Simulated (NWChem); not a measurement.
|  | SMILES | formula | geometry optimised at |
|---|---|---|---|
| A | [GeH3][Cd][NH2] | CdGeNH5 | PBE0/def2-SVP |
| B | [NH2][Be][GeH3] | BeGeNH5 | PBE0/def2-SVP |
| C | I/C=C\C | C3H5I | PBE0/def2-SVP |
| D | C(/C)=C/Br | C3H5Br | PBE0/def2-SVP |

Q: Rank by vertical ionisation energy (ΔSCF), lowest first, as NWChem gives it at PBE/def2-SVP; def2 core potentials past Kr. Flexible species stand in one conformer each, which need not be the lowest.

A: A (8.32 eV), C (8.65 eV), D (8.98 eV), B (9.41 eV)
